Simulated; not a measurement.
# CH₂AlNSe, SMILES [AlH2][N]=C=[Se]: vertical energies of changing the electron count

With the program's Python interface.

Notebook, run cell by cell (the value of a cell's last expression is shown):

In [1]:
```python
import dft as az
```

In [2]:
```python
def energy(molecule, charge=0, unpaired=0):
    calc = (
        molecule.calculation()
        .basis(gaussian="def2-SVPD")
        .functional("pbe", dispersion="d4")
    )
    if charge:
        calc = calc.charge(charge)
    if unpaired:
        calc = calc.spin("collinear", total=unpaired)
    report = calc.run().report
    if report["published_state_doubts"]:
        print("  doubts:", report["published_state_doubts"])
    return report["free_energy_ev"]
```

In [3]:
```python
geometry_ang = [
    ("Al", (-0.3714, 1.0877, -0.0402)),
    ("N", (0.4367, -0.299, 0.878)),
    ("C", (0.6903, -1.3708, 0.2538)),
    ("Se", (0.8434, -2.9504, -0.2365)),
    ("H", (-0.7814, 0.9661, -1.6167)),
    ("H", (-0.7756, 2.5023, 0.7155)),
]
geometry = az.Crystal.molecule()
for symbol, xyz in geometry_ang:
    geometry = geometry.atom(symbol, xyz)
```

In [4]:
```python
parent = energy(geometry, 0, 0)
cation = energy(geometry, 1, 1)
print(f"E(N)   = {parent:.5f} eV")
print(f"E(N-1) = {cation:.5f} eV  (1 unpaired)")
print(f"vertical ionisation energy {cation - parent:.3f} eV")
anion = energy(geometry, -1, 1)
print(f"E(N+1) = {anion:.5f} eV  (1 unpaired)")
print(f"vertical electron affinity {parent - anion:.3f} eV" + ("" if anion < parent else " (unbound in this basis)"))
print(f"fundamental gap IP - EA = {cation + anion - 2 * parent:.3f} eV")
```
```text
E(N)   = -74477.83287 eV
E(N-1) = -74468.49559 eV  (1 unpaired)
vertical ionisation energy 9.337 eV
E(N+1) = -74478.48421 eV  (1 unpaired)
vertical electron affinity 0.651 eV
fundamental gap IP - EA = 8.686 eV
```

At this unrelaxed geometry removing an electron costs 9.34 eV and adding one releases 0.65 eV.

Caveats:
- Total energies depend on the basis set; only differences at equal settings carry meaning.
- The geometry is a force-field or estimated start, not a minimum of this method, and the basis set is short of its limit. All parts are taken at fixed geometry, without zero-point energy. At an unrelaxed start these energies can be a whole eV from those at the minimum, and a small affinity can change sign.
- Timing: 66 s on 1 thread of Arm Neoverse N1, with other jobs on the host, peak memory 0.33 GiB.
